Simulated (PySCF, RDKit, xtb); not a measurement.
# CH5SeSi+: from the formula to a structure, part 4 of 4

Only the formula CH5SeSi+ is given (charge +1). Aim: find the structure of lowest free energy at 298.15 K, then its properties.

xtb, the unnamed code and PySCF; isolated molecules. The steps go on from the part before.

### Step 14. Electronic excitations (TD-B3LYP/def2-SVPD)

An in-house driver calls PySCF's response routines at TD-B3LYP/def2-SVPD; it has no typed input.

The log of the run:

```text
coarse grid: 31288 points
cycle   1  E = -2731.4989681087  dE = -4.948e-01  |g| = 3.979e-01  |ddm| = 3.105e+00
cycle   2  E = -2731.4611867978  dE =  3.778e-02  |g| = 5.039e-01  |ddm| = 1.247e+00
cycle   3  E = -2731.5442334804  dE = -8.305e-02  |g| = 1.026e-01  |ddm| = 8.075e-01
cycle   4  E = -2731.5466429687  dE = -2.409e-03  |g| = 2.240e-02  |ddm| = 1.706e-01
cycle   5  E = -2731.5467560834  dE = -1.131e-04  |g| = 8.735e-03  |ddm| = 4.098e-02
cycle   6  E = -2731.5467801274  dE = -2.404e-05  |g| = 1.038e-03  |ddm| = 1.177e-02
cycle   7  E = -2731.5467805024  dE = -3.750e-07  |g| = 2.823e-04  |ddm| = 1.980e-03
final grid: 63072 points
cycle   8  E = -2731.5467518230  dE = -3.861e-09  |g| = 3.273e-04  |ddm| = 1.700e-03
cycle   9  E = -2731.5467517910  dE =  3.198e-08  |g| = 4.325e-04  |ddm| = 1.102e-03
cycle  10  E = -2731.5467518632  dE = -7.219e-08  |g| = 7.271e-05  |ddm| = 6.740e-04
cycle  11  E = -2731.5467518646  dE = -1.461e-09  |g| = 5.091e-06  |ddm| = 1.128e-04
cycle  12  E = -2731.5467518646  dE =  2.728e-12  |g| = 1.387e-06  |ddm| = 9.503e-06
converged SCF energy = -2731.5467518646

Static polarisability (au): isotropic 60.826, principal 45.537 55.129 81.811

Singlet excitations
state   eV       nm        f      main configurations
  1   4.8439    256.0   0.13016   H->L 0.94
  2   5.4980    225.5   0.00016   H-1->L 0.99
  3   5.8787    210.9   0.00023   H-2->L 0.94
  4   6.0304    205.6   0.00544   H->L+1 0.92
  5   6.7075    184.8   0.03450   H->L+2 0.97
  6   7.1258    174.0   0.00284   H-3->L 0.99
  7   7.7717    159.5   0.03766   H-4->L 0.90
  8   7.7792    159.4   0.00002   H->L+3 0.97

Triplet excitations (Tamm-Dancoff, eV): 3.3334 4.9880 5.4623
```

Wall time 19 s (2 threads of Intel Xeon at 2.50GHz (Skylake/Cascade Lake), shared host); peak memory 0.47 GiB.

The roots found:

| excited state | energy (eV) | strength |
| --- | --- | --- |
| 1 | 4.844 | 0.1302 |
| 2 | 5.498 | 0.0002 |
| 3 | 5.879 | 0.0002 |
| 4 | 6.030 | 0.0054 |
| 5 | 6.707 | 0.0345 |
| 6 | 7.126 | 0.0028 |
| 7 | 7.772 | 0.0377 |
| 8 | 7.779 | 0.0000 |

### Step 15. NMR shieldings (GIAO PBE0/pcSseg-1)

An in-house driver calls PySCF's response routines at GIAO PBE0/pcSseg-1; it has no typed input.

The log of the run:

```text
coarse grid: 31288 points
cycle   1  E = -2731.1169667357  dE = -6.023e-01  |g| = 7.475e-01  |ddm| = 2.589e+00
cycle   2  E = -2731.1113578293  dE =  5.609e-03  |g| = 5.373e-01  |ddm| = 9.071e-01
cycle   3  E = -2731.1611856784  dE = -4.983e-02  |g| = 1.402e-01  |ddm| = 6.097e-01
cycle   4  E = -2731.1668688740  dE = -5.683e-03  |g| = 5.291e-02  |ddm| = 1.971e-01
cycle   5  E = -2731.1673130350  dE = -4.442e-04  |g| = 8.068e-03  |ddm| = 5.663e-02
cycle   6  E = -2731.1673328244  dE = -1.979e-05  |g| = 1.961e-03  |ddm| = 1.133e-02
cycle   7  E = -2731.1673340009  dE = -1.176e-06  |g| = 3.742e-04  |ddm| = 2.278e-03
final grid: 63072 points
cycle   8  E = -2731.1673237501  dE = -1.275e-08  |g| = 3.564e-04  |ddm| = 8.300e-04
cycle   9  E = -2731.1673237436  dE =  6.536e-09  |g| = 3.829e-04  |ddm| = 7.965e-04
cycle  10  E = -2731.1673237904  dE = -4.681e-08  |g| = 4.878e-05  |ddm| = 4.269e-04
cycle  11  E = -2731.1673237911  dE = -6.748e-10  |g| = 9.257e-06  |ddm| = 6.361e-05
converged SCF energy = -2731.1673237911

GIAO shielding tensors (ppm)
atom      isotropic    diamagn.    paramagn.     s11        s22        s33       span
  0 C      171.524     255.983     -84.458    143.321    183.297    187.955     44.634
  1 Se    1456.765    3000.815   -1544.049    511.718   1810.377   2048.201   1536.483
  2 Si      23.162     881.231    -858.069   -266.539     30.527    305.499    572.038
  3 H       25.736      27.287      -1.551     18.508     21.061     37.638     19.130
  4 H       28.881      27.658       1.223     24.773     25.360     36.509     11.736
  5 H       28.488      28.356       0.132     23.722     27.855     33.887     10.165
  6 H       28.877      27.136       1.741     24.776     25.352     36.504     11.728
  7 H       22.990      27.401      -4.411     20.410     21.189     27.371      6.961
```

Wall time 14 s (2 threads of Intel Xeon at 2.50GHz (Skylake/Cascade Lake), shared host); peak memory 0.57 GiB.

Isotropic shieldings, averaged over atoms that the bond graph makes equivalent (absolute, not shifts; non-relativistic, which misses 10 ppm and more beside bromine and heavier atoms):

| atoms | shielding (ppm) |
| --- | --- |
| C1 | 171.5 |
| Se2 | 1456.8 |
| Si3 | 23.2 |
| H4 | 25.74 |
| H5, H6, H7 | 28.75 |
| H8 | 22.99 |

### Step 16. One electron fewer at the same geometry (PBE0/def2-TZVPD)

File input.py:

```python
from pyscf import gto, dft

molecule = gto.M(
    atom='''
C       -1.769348       0.024379      -0.465237
Se       1.320990      -1.512401       0.035305
Si      -0.082757       0.140157       0.226758
H        2.374075      -0.772824       0.760388
H       -1.916191       0.843595      -1.191983
H       -1.959220      -0.941155      -0.955537
H       -2.501788       0.177033       0.347809
H        0.384162       1.353315       0.936442
''',
    charge=2,
    spin=1,
    max_memory=3720,
    verbose=3,
    basis='def2-tzvpd',
)

ks = dft.UKS(molecule, xc='pbe0')
ks = ks.density_fit(auxbasis='def2-universal-jkfit')
ks.max_cycle = 100
ks.grids.level = 3
ks.conv_tol = 1e-09
ks.kernel()
if not ks.converged:
    ks = ks.newton().run(ks.mo_coeff, ks.mo_occ)
for _ in range(3):
    mo, _, stable, _ = ks.stability(return_status=True)
    if stable:
        break
    ks.kernel(ks.make_rdm1(mo, ks.mo_occ))

e_tot = ks.e_tot
print(f'total energy: {e_tot:.8f} hartree')
```

On the command line:

```console
$ OMP_NUM_THREADS=2 python input.py
```

The log of the run:

```text
WARN: HOMO -0.304900088943484 >= LUMO -0.304900088943484

converged SCF energy = -2730.891310145  <S^2> = 0.75390154  2S+1 = 2.0038977
<class 'pyscf.df.df_jk.DFUKS'> wavefunction is stable in the internal stability analysis
total energy: -2730.89131015 hartree
```

Run time: 5.7 min. Hardware: 2 threads of Intel Xeon at 2.50GHz (Skylake/Cascade Lake), shared host; peak memory 0.82 GiB.

### Step 17. One electron more at the same geometry (PBE0/def2-TZVPD)

File geometry.xyz:

```xyz
8

C     -1.769348     0.024379    -0.465237
Se     1.320990    -1.512401     0.035305
Si    -0.082757     0.140157     0.226758
H      2.374075    -0.772824     0.760388
H     -1.916191     0.843595    -1.191983
H     -1.959220    -0.941155    -0.955537
H     -2.501788     0.177033     0.347809
H      0.384162     1.353315     0.936442
```

File run.py:

```python
from pyscf import gto, dft

mol = gto.M(
    atom='geometry.xyz',
    max_memory=3720,
    spin=1,
    verbose=3,
    basis='def2-tzvpd',
)

mf = dft.UKS(mol)
mf.xc = 'pbe0'
mf = mf.density_fit(auxbasis='def2-universal-jkfit')
mf.conv_tol = 1e-09
mf.max_cycle = 100
mf.grids.level = 3
mf.kernel()
if not mf.converged:
    mf = mf.newton().run(mf.mo_coeff, mf.mo_occ)
for _ in range(3):
    mo, _, stable, _ = mf.stability(return_status=True)
    if stable:
        break
    mf.kernel(mf.make_rdm1(mo, mf.mo_occ))

energy = mf.e_tot
print('E = %.10f Eh' % energy)
```

On the command line:

```console
$ OMP_NUM_THREADS=2 python run.py
```

The log of the run:

```text
WARN: HOMO -0.115906460762787 >= LUMO -0.115906460762787

converged SCF energy = -2731.69260295314  <S^2> = 0.75690688  2S+1 = 2.006895
<class 'pyscf.df.df_jk.DFUKS'> wavefunction is stable in the internal stability analysis
E = -2731.6926029531 Eh
```

Run time: 5.8 min. Hardware: 2 threads of Intel Xeon at 2.50GHz (Skylake/Cascade Lake), shared host; peak memory 0.82 GiB.

### Step 18. The triplet at the same geometry (PBE0/def2-TZVPD)

File job.py:

```python
from pyscf import gto, dft

molecule = gto.M(
    atom='''
C       -1.769348       0.024379      -0.465237
Se       1.320990      -1.512401       0.035305
Si      -0.082757       0.140157       0.226758
H        2.374075      -0.772824       0.760388
H       -1.916191       0.843595      -1.191983
H       -1.959220      -0.941155      -0.955537
H       -2.501788       0.177033       0.347809
H        0.384162       1.353315       0.936442
''',
    basis='def2-tzvpd',
    charge=1,
    verbose=3,
    max_memory=3720,
    spin=2,
)

mf = dft.UKS(molecule)
mf.xc = 'pbe0'
mf = mf.density_fit(auxbasis='def2-universal-jkfit')
mf.max_cycle = 100
mf.grids.level = 3
mf.conv_tol = 1e-09
mf.kernel()
if not mf.converged:
    mf = mf.newton().run(mf.mo_coeff, mf.mo_occ)
for _ in range(3):
    mo, _, stable, _ = mf.stability(return_status=True)
    if stable:
        break
    mf.kernel(mf.make_rdm1(mo, mf.mo_occ))

e_tot = mf.e_tot
print('Final energy', e_tot)
```

On the command line:

```console
$ OMP_NUM_THREADS=2 python job.py
```

The log of the run:

```text
WARN: HOMO -0.115906460762787 >= LUMO -0.304900088943491

WARN: HOMO -0.388966385213472 >= LUMO -0.502819034894226

WARN: HOMO -0.385621523592491 >= LUMO -0.442010658573754

WARN: HOMO -0.36750289962588 >= LUMO -0.442307540284663

WARN: HOMO -0.372012968679037 >= LUMO -0.439237983111632

WARN: HOMO -0.369589307498327 >= LUMO -0.43155852813177

WARN: HOMO -0.370367696079281 >= LUMO -0.431689885997322

WARN: HOMO -0.370407212834788 >= LUMO -0.431555663852858

WARN: HOMO -0.370330283282225 >= LUMO -0.431537541328979

WARN: HOMO -0.370338869636079 >= LUMO -0.431507040849734

WARN: HOMO -0.37034456008708 >= LUMO -0.431518355314545

WARN: HOMO -0.370345102575786 >= LUMO -0.431519232949782

WARN: HOMO -0.370344644704758 >= LUMO -0.431517958184614

converged SCF energy = -2731.3386397851  <S^2> = 2.012232  2S+1 = 3.0081436
<class 'pyscf.df.df_jk.DFUKS'> wavefunction is stable in the internal stability analysis
Final energy -2731.3386397851045
```

It took 5.9 min on 2 threads of Intel Xeon at 2.50GHz (Skylake/Cascade Lake), shared host; peak memory 0.82 GiB.

### Step 19. Stability of the closed-shell solution (PBE0/def2-SVP)

File calc.py:

```python
from pyscf import gto, dft

mol = gto.Mole()
mol.atom = '''
C       -1.769348       0.024379      -0.465237
Se       1.320990      -1.512401       0.035305
Si      -0.082757       0.140157       0.226758
H        2.374075      -0.772824       0.760388
H       -1.916191       0.843595      -1.191983
H       -1.959220      -0.941155      -0.955537
H       -2.501788       0.177033       0.347809
H        0.384162       1.353315       0.936442
'''
mol.charge = 1
mol.verbose = 3
mol.basis = 'def2-svp'
mol.max_memory = 3720
mol.build()

mf = dft.RKS(mol)
mf.xc = 'pbe0'
mf = mf.density_fit(auxbasis='def2-universal-jkfit')
mf.max_cycle = 100
mf.grids.level = 3
mf.kernel()
if not mf.converged:
    mf = mf.newton().run(mf.mo_coeff, mf.mo_occ)

e_final = mf.e_tot
print('E = %.10f Eh' % e_final)
mo_i, mo_e, stable_i, stable_e = mf.stability(internal=True, external=True, return_status=True)
print('stable: internal', stable_i, 'external', stable_e)
```

On the command line:

```console
$ OMP_NUM_THREADS=2 python calc.py
```

The log of the run:

```text
converged SCF energy = -2731.02744041122
E = -2731.0274404112 Eh
<class 'pyscf.df.df_jk.DFRKS'> wavefunction is stable in the internal stability analysis
<class 'pyscf.df.df_jk.DFRKS'> wavefunction is stable in the real -> complex stability analysis
<class 'pyscf.df.df_jk.DFRKS'> wavefunction is stable in the RHF/RKS -> UHF/UKS stability analysis
stable: internal True external True
```

It took 2 min on 2 threads of Intel Xeon at 2.50GHz (Skylake/Cascade Lake), shared host; peak memory 0.51 GiB.

### Step 20. Summary of results

This closing draws on all 4 parts.

| quantity | value |
| --- | --- |
| lowest structure found | C[SiH]=[SeH+], singlet |
| next finalist | C[SiH]=[SeH+], singlet, 0.1 kcal/mol higher in G |
| share at equilibrium, among the finalists | 52.3 % |
| funnel | 24 starts, 20 minima at GFN2-xTB from these starts (22 with those found later), 10 screening runs, 4 relaxed, 3 ranked |
| lowest excitation (TD-B3LYP/def2-SVPD) | 4.84 eV (f = 0.130) |
| lowest triplet excitation, same level, Tamm-Dancoff | 3.33 eV |

**Reading.** The lowest structure found is `C[SiH]=[SeH+]`. The next finalist is drawn with the same bonds. At 0.1 kcal/mol the two aren't resolved. GFN2-xTB, HF/STO-3G, r2SCAN-D4/def2-SVP, PBE0-D4/def2-SVP, HF/def2-SVP and MP2/def2-SVP already put its bonding pattern lowest among the structures in one piece. Lowest found is not proven lowest: the search is finite, and each finalist counts with one conformer. Patterns outside the rules of the enumeration were met only by chance.
